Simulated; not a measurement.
# Hg3Pt: a trial structure relaxed, part 2 of 2

Aim: relax Hg3Pt from this start, BiF3 (D0_3) type (Fm-3m, No. 225), and see where it ends.

DFT PBE, scalar-relativistic, plane waves, PAW. The steps go on from the part before.

## Step 4: The relaxation

Contents of input.yaml:

```yaml
crystal:
  lattice:
    - [0.0, 3.4630307086, 3.4630307086]
    - [3.4630307086, 0.0, 3.4630307086]
    - [3.4630307086, 3.4630307086, 0.0]
  atoms:
    - { symbol: Hg, position: [0.5, 0.5, 0.5] }
    - { symbol: Hg, position: [0.25, 0.25, 0.25] }
    - { symbol: Hg, position: [0.75, 0.75, 0.75] }
    - { symbol: Pt, position: [0.0, 0.0, 0.0] }
basis:
  ecutwfc: 420
kpoints:
  mp_grid: { grid: [12, 12, 12] }
hamiltonian:
  xc: pbe
scf:
  occupations: { method: gaussian, width: 0.1 }
output:
  forces: true
  stress: true
  eigenvalues: true
relax:
  adjacent_minimum: "off"
  f_tol: 0.01
  max_steps: 80
  cell: { stress_tol: 0.05 }
```

On the command line:

```console
$ dft run input.yaml --threads 1 --pin off --max-ram 2560MiB --backend cpu --events-out ev --progress --plain --runs-dir out
```

What it wrote:

```text
Warning: RAYON_NUM_THREADS=1 ignored (pool sized by the plan → 1); use --threads N
Engine: dft, x86_64-unknown-linux-gnu
Pseudopotentials: kind: paw
Pseudopotential: Hg, paw, valence charge 20, recommended cutoff 420 eV (normal), Hg.paw
Pseudopotential: Pt, paw, valence charge 18, recommended cutoff 420 eV (normal), Pt.paw
Functional definition: PBE
  parameter kappa = 0.804
  parameter beta = 0.06672455060314922
  exchange = pbe_x(kappa = kappa, mu = beta*pi^2/3)
  correlation = pbe_c(beta = beta)
Crystal: 4 atoms, lattice volume = 83.061 Å³
Basis set: ecut = 420 eV, 1639 PW (Γ), exchange–correlation on 72×72×72 points (8 copies of the dense FFT grid, shifted against one another)
Bands: 47, of which v1, the nominal top of the filled ones, is band 39 counted from 1 (38 counted from 0)
Symmetry: 48 space group operations
Space group: Fm-3m (ITA 225), of the structure as read, at distance tolerance 4.4e-5 Å
k-points: 72 of 1728
Non-local potential: Hg, projectors of the file, l = 0: 3, l = 1: 2, l = 2: 2, l = 3: 1
Non-local potential: Pt, projectors of the file, l = 0: 3, l = 1: 2, l = 2: 2, l = 3: 1
PAW form: soft (Blöchl's): semilocal exchange-correlation on the pseudo side does not see the compensation charge
PAW one-centre angular grid: Hg, 590 points (default); XC on 64 Gauss nodes
PAW one-centre angular grid: Pt, 590 points (default); XC on 64 Gauss nodes
Initial density: superposition of atomic densities (neutral atoms: chi_scale 0, normalization atom), corrected by the library's trained network
Initial wavefunctions: pseudopotential atomic-orbital guess
Functional: x = pbe(κ = 0.804, μ = 0.2195149727645171), c = pbe(β = 0.06672455060314922)
SCF iter   1: F=—  HF=-53962.436660 eV  |F-HF|=—  |Δ(HF+E_count)|=         —  Δρ=2.14e-3  dr2=3.86e-3  ethr=1.77e-3  ⟨swp⟩=5.8  Hψ=11276  notcnv=0  defer=38
preconditioner: auto → Kerker (q_TF=auto, 2.700 Å⁻¹)  [metal: Δε(μ)=0.025 eV  Ē_g=10.893 eV  σ=0.100 eV  W_gap=0.14  n_scr=26 (ndim 8)  ℏωp=27.6 eV  f_vac=0.000  D(μ)=2.14/eV (n_scr^D=14)]
SCF iter   2: F=—  HF=-53962.439349 eV  |F-HF|=—  |Δ(HF+E_count)|=   2.69e-3  Δρ=1.15e-3  dr2=1.22e-3  ethr=4.95e-6  ⟨swp⟩=2.2  Hψ=5489  notcnv=0  defer=51
SCF iter   3: F=—  HF=-53962.439247 eV  |F-HF|=—  |Δ(HF+E_count)|=   1.03e-4  Δρ=3.48e-4  dr2=1.51e-4  ethr=1.56e-6  ⟨swp⟩=2.0  Hψ=4443  notcnv=0  defer=51
SCF iter   4: F=—  HF=-53962.439223 eV  |F-HF|=—  |Δ(HF+E_count)|=   2.33e-5  Δρ=1.28e-4  dr2=1.66e-5  ethr=1.94e-7  ⟨swp⟩=2.2  Hψ=3796  notcnv=0  defer=51
SCF iter   5: F=—  HF=-53962.439220 eV  |F-HF|=—  |Δ(HF+E_count)|=   2.87e-6  Δρ=3.28e-5  dr2=1.47e-6  ethr=2.12e-8  ⟨swp⟩=2.2  Hψ=4538  notcnv=0  defer=51
SCF iter   6: F=—  HF=-53962.439220 eV  |F-HF|=—  |Δ(HF+E_count)|=   1.26e-7  Δρ=1.29e-5  dr2=1.16e-7  ethr=1.88e-9  ⟨swp⟩=2.5  Hψ=5468  notcnv=0  defer=51
SCF iter   7: F=-53962.439220 eV  HF=-53962.439220 eV  |F-HF|=1.24e-9  |Δ(HF+E_count)|=   1.97e-9  Δρ=2.06e-6  dr2=2.39e-9  ethr=1.28e-10  ⟨swp⟩=8.5  Hψ=12914  notcnv=0
SCF 1 converged in 7 iterations: F = -53962.439220 eV  dr2 = 2.39e-9
relax step   1: F+E_penalty+E_count = -53962.43922033 eV  Δ(F+E_penalty+E_count) = +0.000e0 eV  max|allowed force component| = 7.517e-18 eV/Å  Δτ_max = 0.0000 Å  P = -1.544 GPa  Ω = 83.061 Å³  (7 SCF iters, dr2 threshold 1.00e-7 eV, accepted)
Crystal: 4 atoms, lattice volume = 80.074 Å³
Basis set: ecut = 420 eV, 1471 PW (Γ), exchange–correlation on 72×72×72 points (8 copies of the dense FFT grid, shifted against one another)
Initial density: handed on by an earlier stage of this run
Initial wavefunctions: those handed on with the density
iter 1 solved again at ethr=4.44e-6 eV; its pass at ethr=3.10e-3 eV (dr2=3.46e-3 eV) is discarded
SCF iter   1: F=—  HF=-53962.443087 eV  |F-HF|=—  |Δ(HF+E_count)|=         —  Δρ=1.94e-3  dr2=3.23e-3  ethr=4.44e-6  ⟨swp⟩=1.8  Hψ=14595  notcnv=0
preconditioner: auto → Kerker (q_TF=auto, 2.716 Å⁻¹)  [metal: Δε(μ)=0.024 eV  Ē_g=11.151 eV  σ=0.100 eV  W_gap=0.13  n_scr=26 (ndim 8)  ℏωp=28.1 eV  f_vac=0.000  D(μ)=1.78/eV (n_scr^D=14)]
SCF iter   2: F=—  HF=-53962.442439 eV  |F-HF|=—  |Δ(HF+E_count)|=   6.48e-4  Δρ=1.02e-3  dr2=9.66e-4  ethr=4.14e-6  ⟨swp⟩=1.0  Hψ=3385  notcnv=0
SCF iter   3: F=—  HF=-53962.442224 eV  |F-HF|=—  |Δ(HF+E_count)|=   2.15e-4  Δρ=3.35e-4  dr2=7.73e-5  ethr=1.24e-6  ⟨swp⟩=2.0  Hψ=4486  notcnv=0
SCF iter   4: F=—  HF=-53962.442237 eV  |F-HF|=—  |Δ(HF+E_count)|=   1.27e-5  Δρ=1.08e-4  dr2=1.13e-5  ethr=9.91e-8  ⟨swp⟩=2.0  Hψ=3838  notcnv=0
SCF iter   5: F=-53962.442237 eV  HF=-53962.442237 eV  |F-HF|=6.14e-9  |Δ(HF+E_count)|=   4.48e-7  Δρ=2.23e-5  dr2=3.70e-7  ethr=5.13e-10  ⟨swp⟩=3.3  Hψ=12484  notcnv=0
SCF 2 converged in 5 iterations: F = -53962.442237 eV  dr2 = 3.70e-7
relax step   2: F+E_penalty+E_count = -53962.44223719 eV  Δ(F+E_penalty+E_count) = -3.017e-3 eV  max|allowed force component| = 2.776e-17 eV/Å  Δτ_max = 0.0000 Å  P = +1.487 GPa  Ω = 80.074 Å³  energy of the carried Pulay correction = +1.051e-3 eV  (5 SCF iters, dr2 threshold 4.00e-7 eV, accepted)
Crystal: 4 atoms, lattice volume = 81.513 Å³
iter 1 solved again at ethr=8.10e-7 eV; its pass at ethr=3.10e-3 eV (dr2=6.32e-4 eV) is discarded
SCF iter   1: F=—  HF=-53962.448026 eV  |F-HF|=—  |Δ(HF+E_count)|=         —  Δρ=9.24e-4  dr2=7.53e-4  ethr=8.10e-7  ⟨swp⟩=2.2  Hψ=15747  notcnv=0
preconditioner: auto → Kerker (q_TF=auto, 2.708 Å⁻¹)  [metal: Δε(μ)=0.016 eV  Ē_g=11.045 eV  σ=0.100 eV  W_gap=0.09  n_scr=26 (ndim 8)  ℏωp=27.9 eV  f_vac=0.000  D(μ)=1.94/eV (n_scr^D=14)]
SCF iter   2: F=—  HF=-53962.447883 eV  |F-HF|=—  |Δ(HF+E_count)|=   1.43e-4  Δρ=4.82e-4  dr2=2.19e-4  ethr=8.10e-7  ⟨swp⟩=2.2  Hψ=4999  notcnv=0
SCF iter   3: F=—  HF=-53962.447834 eV  |F-HF|=—  |Δ(HF+E_count)|=   4.90e-5  Δρ=1.59e-4  dr2=1.85e-5  ethr=2.81e-7  ⟨swp⟩=2.0  Hψ=4471  notcnv=0
SCF iter   4: F=—  HF=-53962.447835 eV  |F-HF|=—  |Δ(HF+E_count)|=   3.28e-7  Δρ=5.09e-5  dr2=2.64e-6  ethr=2.38e-8  ⟨swp⟩=2.1  Hψ=3928  notcnv=0
SCF iter   5: F=-53962.447835 eV  HF=-53962.447835 eV  |F-HF|=2.50e-9  |Δ(HF+E_count)|=   7.38e-8  Δρ=1.13e-5  dr2=9.28e-8  ethr=5.13e-10  ⟨swp⟩=3.3  Hψ=11938  notcnv=0
SCF 3 converged in 5 iterations: F = -53962.447835 eV  dr2 = 9.28e-8
relax step   3: F+E_penalty+E_count = -53962.44783465 eV  Δ(F+E_penalty+E_count) = -5.597e-3 eV  max|allowed force component| = 2.313e-17 eV/Å  Δτ_max = 0.0000 Å  P = -0.088 GPa  Ω = 81.513 Å³  energy of the carried Pulay correction = +5.403e-4 eV  (5 SCF iters, dr2 threshold 4.00e-7 eV, accepted)
Crystal: 4 atoms, lattice volume = 81.427 Å³
iter 1 solved again at ethr=8.62e-10 eV; its pass at ethr=3.10e-3 eV (dr2=6.72e-7 eV) is discarded
SCF iter   1: F=—  HF=-53962.447890 eV  |F-HF|=—  |Δ(HF+E_count)|=         —  Δρ=5.67e-5  dr2=2.63e-6  ethr=8.62e-10  ⟨swp⟩=3.0  Hψ=15067  notcnv=0
eigensolver tolerance schedule calibrated: the retry pair's looser diagonalisation under-reported the residual by θ = 0.74 (0.11/decade); ethr = c·dr2/N_el runs at the constant in force after the calibration composes with the one it found (an armed cap, an earlier calibration), c = 7.8e-2
preconditioner: auto → Kerker (q_TF=auto, 2.709 Å⁻¹)  [metal: Δε(μ)=0.015 eV  Ē_g=11.045 eV  σ=0.100 eV  W_gap=0.08  n_scr=26 (ndim 8)  ℏωp=27.9 eV  f_vac=0.000  D(μ)=1.92/eV (n_scr^D=14)]
SCF iter   2: F=—  HF=-53962.447889 eV  |F-HF|=—  |Δ(HF+E_count)|=   1.34e-6  Δρ=2.81e-5  dr2=6.53e-7  ethr=8.62e-10  ⟨swp⟩=2.0  Hψ=5005  notcnv=0
SCF iter   3: F=—  HF=-53962.447888 eV  |F-HF|=—  |Δ(HF+E_count)|=   1.46e-7  Δρ=8.18e-6  dr2=4.29e-8  ethr=6.49e-10  ⟨swp⟩=2.0  Hψ=4583  notcnv=0
SCF iter   4: F=-53962.447888 eV  HF=-53962.447888 eV  |F-HF|=1.48e-9  |Δ(HF+E_count)|=   4.19e-9  Δρ=2.70e-6  dr2=5.66e-9  ethr=1.93e-11  ⟨swp⟩=4.1  Hψ=10008  notcnv=0
SCF 4 converged in 4 iterations: F = -53962.447888 eV  dr2 = 5.66e-9
relax step   4: F+E_penalty+E_count = -53962.44788838 eV  Δ(F+E_penalty+E_count) = -5.373e-5 eV  max|allowed force component| = 2.949e-17 eV/Å  Δτ_max = 0.0000 Å  P = -0.001 GPa  Ω = 81.427 Å³  energy of the carried Pulay correction = +5.703e-4 eV  (4 SCF iters, dr2 threshold 1.94e-8 eV, accepted)
Initial wavefunctions: pseudopotential atomic-orbital guess (no wavefunctions were taken with the density)
iter 1 solved again at ethr=2.21e-8 eV; its pass at ethr=3.10e-3 eV (dr2=1.72e-5 eV) is discarded
SCF iter   1: F=—  HF=-53962.447284 eV  |F-HF|=—  |Δ(HF+E_count)|=         —  Δρ=5.53e-5  dr2=4.58e-7  ethr=2.21e-8  ⟨swp⟩=3.2  Hψ=19866  notcnv=0
SCF iter   2: F=—  HF=-53962.447291 eV  |F-HF|=—  |Δ(HF+E_count)|=   6.99e-6  Δρ=2.86e-5  dr2=1.12e-7  ethr=5.87e-10  ⟨swp⟩=2.3  Hψ=6084  notcnv=0
SCF iter   3: F=—  HF=-53962.447291 eV  |F-HF|=—  |Δ(HF+E_count)|=   8.21e-8  Δρ=3.71e-6  dr2=3.37e-9  ethr=1.44e-10  ⟨swp⟩=2.2  Hψ=5993  notcnv=0
SCF iter   4: F=—  HF=-53962.447291 eV  |F-HF|=—  |Δ(HF+E_count)|=   1.51e-9  Δρ=4.37e-7  dr2=1.12e-10  ethr=4.32e-12  ⟨swp⟩=2.0  Hψ=4950  notcnv=0
SCF iter   5: F=-53962.447291 eV  HF=-53962.447291 eV  |F-HF|=7.28e-12  |Δ(HF+E_count)|=  2.18e-11  Δρ=1.83e-7  dr2=3.62e-11  ethr=1.00e-12  ⟨swp⟩=4.6  Hψ=10444  notcnv=0
SCF 5 converged in 5 iterations: F = -53962.447291 eV  dr2 = 3.62e-11
relax step   5: F+E_penalty+E_count = -53962.44729069 eV  Δ(F+E_penalty+E_count) = +5.977e-4 eV  max|allowed force component| = 3.412e-17 eV/Å  Δτ_max = 0.0000 Å  P = +0.002 GPa  Ω = 81.427 Å³  stress off target by 2.50e-3 GPa  SCF on the basis re-selected at this cell (its energy is not comparable with the rows above)  (5 SCF iters)
basis re-selected at this cell: Δ(F+E_penalty+E_count) = +5.977e-4 eV, ΔP = +0.003 GPa vs the last step (what re-selecting the basis moved, of the pressure what is left beyond the Pulay correction that the steps carried, after the strain that the cell walked since its last selection, with what the two solves' SCF thresholds leave and, on support functions, any second-order correction that the steps lacked; it is no measure of the basis error at this ecutwfc). This SCF's stress stands 2.50e-3 GPa from its target on what of the cell is left free (relax.cell.stress_tol is 5.00e-2 GPa) and its largest allowed force component is 3.41e-17 eV/Å (relax.f_tol is 1.00e-2 eV/Å): within both
SCF converged after 5 iterations
Free energy (F): -53962.447291 eV
Harris-Foulkes:  -53962.447291 eV  (|F-HF|=7.28e-12)
Internal energy: -53962.437670 eV  (E = F + TS)
E sigma→0 (E₀):  -53962.442481 eV
Entropy (-TS):   -0.009620 eV (-2.405 meV/atom)
Fermi energy:    17.477571 eV
--- Per-component energies (eV) ---
  E_band       = -1240.653212
  E_kinetic    = 2447.901030
  E_local      = -8639.386321  (includes V_loc(G=0)·N_el)
  E_nonlocal   = 418.206981
  E_hartree    = 3615.833619
  E_xc         = -922.779702
  E_vxc        = -1089.499061  (∫ρ·V_xc dr)
  E_paw        = -39286.044926  (= ΣΔE_a)
  E_vpaw       = -1609.545925  (= ΣTr[D̂ρ^β])
  E_aug_tail   = 0.002954  (compensation charges beyond the density's cutoff)
  E_ewald      = -11596.171305
  E_smearing   = -0.009620  (= −TS)
  E_closure    = -0.000000  (closes the sum)
  Σ components = -53962.447291   (vs F -53962.447291, Δ=0.00e0)
--- Forces (eV/Å), atoms counted from 1 ---
  atom   1  Hg     0.00000000    -0.00000000    -0.00000000
  atom   2  Hg    -0.00000000    -0.00000000    -0.00000000
  atom   3  Hg     0.00000000     0.00000000     0.00000000
  atom   4  Pt     0.00000000     0.00000000     0.00000000
  max |Σ_I F_I| component: 6.94e-18 eV/Å
--- Stress (GPa, compression-positive) ---
        0.002495      -0.000000       0.000000
        0.000000       0.002495      -0.000000
        0.000000       0.000000       0.002495
  P = ⅓ Tr σ = 0.0025 GPa (0.025 kbar)
--- Band table (eV; the first three rows and the last of 72) ---
  k-point 0: bands = ["-97.7806", "-97.6213", "-97.6210", "-79.9466", "-46.2323", "-46.2323", "-46.2323", "-46.0729", "-46.0729", "-46.0729", "-46.0641", "-46.0641", "-46.0641", "-34.2120", "-34.2120", "-34.2120", "7.7468", "9.1852", "9.1852", "9.7359", "9.7359", "9.7359", "9.8707", "9.8707", "9.8707", "10.9697", "10.9697", "10.9697", "10.9952", "10.9952", "11.1559", "11.1559", "15.0283", "15.0283", "15.0283", "15.7831", "15.7831", "17.2968", "18.4231", "21.4921", "21.4921", "21.4921", "22.5428", "22.5428", "22.5428", "22.5663", "22.5663"]
  k-point 1: bands = ["-97.7806", "-97.6213", "-97.6210", "-79.9466", "-46.2323", "-46.2323", "-46.2322", "-46.0728", "-46.0728", "-46.0726", "-46.0644", "-46.0642", "-46.0642", "-34.2120", "-34.2120", "-34.2120", "7.8269", "9.2125", "9.2125", "9.6354", "9.6958", "9.6958", "9.9129", "9.9129", "9.9684", "10.9309", "10.9309", "10.9435", "10.9916", "10.9916", "11.1743", "11.1743", "14.8413", "15.0345", "15.0345", "15.7558", "15.7558", "17.4257", "18.2750", "21.1187", "21.3769", "21.3769", "21.4449", "22.1241", "22.1241", "23.1661", "23.1661"]
  k-point 2: bands = ["-97.7806", "-97.6213", "-97.6210", "-79.9466", "-46.2325", "-46.2325", "-46.2321", "-46.0723", "-46.0723", "-46.0718", "-46.0654", "-46.0645", "-46.0645", "-34.2120", "-34.2120", "-34.2120", "8.0597", "9.2913", "9.2913", "9.5022", "9.6302", "9.6302", "9.9857", "9.9857", "10.1162", "10.8331", "10.8331", "10.8526", "10.9856", "10.9856", "11.2064", "11.2064", "14.3658", "15.0450", "15.0450", "15.6888", "15.6888", "17.6050", "17.8852", "20.4237", "21.0609", "21.1232", "21.1232", "21.8293", "21.8293", "23.9210", "23.9210"]
  k-point 71: bands = ["-97.7806", "-97.6212", "-97.6212", "-79.9466", "-46.2341", "-46.2319", "-46.2319", "-46.0738", "-46.0693", "-46.0676", "-46.0676", "-46.0659", "-46.0659", "-34.2121", "-34.2121", "-34.2120", "9.2454", "9.2454", "9.3706", "9.4107", "9.5323", "10.0734", "10.0734", "10.3404", "10.4395", "10.5060", "10.5060", "10.7670", "11.0642", "11.0642", "11.4720", "12.8559", "13.1278", "13.1278", "13.8461", "15.6318", "15.7435", "15.7435", "15.8220", "16.1978", "21.7252", "21.8943", "21.8943", "22.4601", "27.6432", "28.0698", "28.0698"]
--- Relaxed structure (4 steps of the walk, 4 accepted, 1 SCFs on fresh bases) ---
  F+E_penalty+E_count = -53962.44729069 eV   max|allowed force component| = 3.412e-17 eV/Å   (the final SCF, on the basis selected at the relaxed cell)
  cell:  # Å, volume = 81.4273 Å³
    - [-7.611211968764223e-34, 3.4401708691165465, 3.4401708691165465]
    - [3.4401708691165465, -5.811908730395096e-34, 3.4401708691165465]
    - [3.4401708691165465, 3.4401708691165465, -4.856526468853609e-34]
  atoms:
    - { symbol: Hg, position: [0.5, 0.5, 0.5] }
    - { symbol: Hg, position: [0.25, 0.25, 0.25] }
    - { symbol: Hg, position: [0.75, 0.75, 0.75] }
    - { symbol: Pt, position: [1.924856344908855e-35, -2.174684866514707e-35, -2.2570558645804047e-35] }
```

Wall time 31 s (1 thread of Intel Xeon 6975P-C (Granite Rapids), shared host); peak memory 0.53 GiB.

Step by step:

| step | E - E(step 1) (eV/cell) | largest force component (eV/Å) | pressure (GPa) | volume (Å³) |
| --- | --- | --- | --- | --- |
| 1 | 0.0000 | 0.0000 | -1.54 | 83.06 |
| 2 | -0.0030 | 0.0000 | 1.49 | 80.07 |
| 3 | -0.0086 | 0.0000 | -0.09 | 81.51 |
| 4 | -0.0087 | 0.0000 | 0.00 | 81.43 |
| 5 | -0.0081 | 0.0000 | 0.00 | 81.43 |

Step 1 is the start. Step 5 repeats the geometry before it on a plane-wave basis chosen anew for that cell, so its energy need not be comparable with the rows above.

Lengths and angles in the start's conventional setting:

|  | before | after | change |
| --- | --- | --- | --- |
| a (Å) | 6.926 | 6.880 | -0.7 % |
| b (Å) | 6.926 | 6.880 | -0.7 % |
| c (Å) | 6.926 | 6.880 | -0.7 % |
| volume (Å³/atom) | 20.77 | 20.36 | -2.0 % |
| shortest distance (Å) | 2.999 | 2.979 | -0.7 % |
| space group (0.01 Å) | Fm-3m | Fm-3m | same |

Forces and stress were held to the start's 48 operations: a distortion of lower symmetry was not tested.

## Step 5: Changed: pseudopotentials.kind nc, ecutwfc left out

Contents of input.yaml:

```yaml
crystal:
  lattice:
    - [0.0, 3.4401708691, 3.4401708691]
    - [3.4401708691, 0.0, 3.4401708691]
    - [3.4401708691, 3.4401708691, 0.0]
  atoms:
    - { symbol: Hg, position: [0.5, 0.5, 0.5] }
    - { symbol: Hg, position: [0.25, 0.25, 0.25] }
    - { symbol: Hg, position: [0.75, 0.75, 0.75] }
    - { symbol: Pt, position: [0.0, 0.0, 0.0] }
kpoints:
  mp_grid: { grid: [12, 12, 12] }
hamiltonian:
  xc: pbe
  pseudopotentials: { kind: nc }
scf:
  occupations: { method: gaussian, width: 0.1 }
output:
  forces: true
  eigenvalues: true
  stress: true
```

On the command line:

```console
$ dft run input.yaml --threads 1 --pin off --max-ram 2560MiB --backend cpu --events-out ev --progress --plain --runs-dir out
```

What it wrote, cut to the lines that bear on the results:

```text
Warning: RAYON_NUM_THREADS=1 ignored (pool sized by the plan → 1); use --threads N
[...]
Pseudopotentials: kind: nc
Pseudopotential: Hg, nc, valence charge 20, recommended cutoff 897.975746 eV (normal), Hg.nc.paw
Pseudopotential: Pt, nc, valence charge 18, recommended cutoff 1142.878222 eV (normal), Pt.nc.paw
[... 1 set-up line as earlier in the session ...]
[...]
Crystal: 4 atoms, lattice volume = 81.427 Å³
Basis set: ecut = 1142.878222 eV, 7119 PW (Γ), exchange–correlation on 108×108×108 points (8 copies of the dense FFT grid, shifted against one another)
Bands: 47, of which v1, the nominal top of the filled ones, is band 39 counted from 1 (38 counted from 0)
[... 1 set-up line as earlier in the session ...]
Space group: Fm-3m (ITA 225), of the structure as read, at distance tolerance 4.3e-5 Å
k-points: 72 of 1728
[...]
SCF iter   1: F=—  HF=-17142.311671 eV  |F-HF|=—  |Δ(HF+E_count)|=         —  Δρ=5.06e-2  dr2=2.36e0  ethr=3.10e-3  ⟨swp⟩=7.6  Hψ=13266  notcnv=0  defer=38
[...]
SCF iter   8: F=-17141.839859 eV  HF=-17141.839859 eV  |F-HF|=1.05e-8  |Δ(HF+E_count)|=   4.82e-8  Δρ=9.30e-6  dr2=3.12e-8  ethr=1.28e-10  ⟨swp⟩=13.1  Hψ=22241  notcnv=0
[...]
SCF converged after 8 iterations
Free energy (F): -17141.839859 eV
[...]
E sigma→0 (E₀):  -17141.835001 eV
Entropy (-TS):   -0.009715 eV (-2.429 meV/atom)
Fermi energy:    17.539326 eV
[...]
--- Forces (eV/Å), atoms counted from 1 ---
  atom   1  Hg     0.00000000     0.00000000     0.00000000
  atom   2  Hg     0.00000000     0.00000000    -0.00000000
  atom   3  Hg     0.00000000    -0.00000000     0.00000000
  atom   4  Pt     0.00000000    -0.00000000     0.00000000
[...]
--- Stress (GPa, compression-positive) ---
        0.090251      -0.000000       0.000000
        0.000000       0.090251       0.000000
        0.000000      -0.000000       0.090251
  P = ⅓ Tr σ = 0.0903 GPa (0.903 kbar)
--- Band table (eV; the first three rows and the last of 72) ---
[...]
```

Wall time 26 s (1 thread of Intel Xeon 6975P-C (Granite Rapids), shared host); peak memory 0.88 GiB.

```
    run     ending   energy change  pressure (GPa)  gap (eV)  force (eV/Å)  cycles  time
 step 4  converged               -             0.0      0.00          0.00       -  31 s
variant  converged  not comparable             0.1      0.00          0.00       8  26 s
```

A change of potentials puts the total energy on another scale; pressure, gap, moments and forces, where computed, barely move.

## Step 6: Results

This closing draws on all 2 parts. Changes of volume or cell count from the first structure of part 1.

Formation energies count from the elements, computed with the same settings in runs not shown here.

| quantity | value |
| --- | --- |
| cell (conventional) | a = 6.880 Å, b = 6.880 Å, c = 6.880 Å, α = 90.00°, β = 90.00°, γ = 90.00° |
| space group | Fm-3m (No. 225) |
| volume | 20.36 Å³/atom |
| gap on the mesh | none (metal) |
| formation energy from the elements | +0.225 eV/atom |

**Reading.** The space group stayed Fm-3m, and from the first guess the volume went from 25.83 to 20.36 Å³/atom. The formation energy of +0.23 eV/atom is positive, so the elements lie lower than this structure; another structure of the compound can lie lower. Spin-orbit coupling is left out for Hg, Pt.
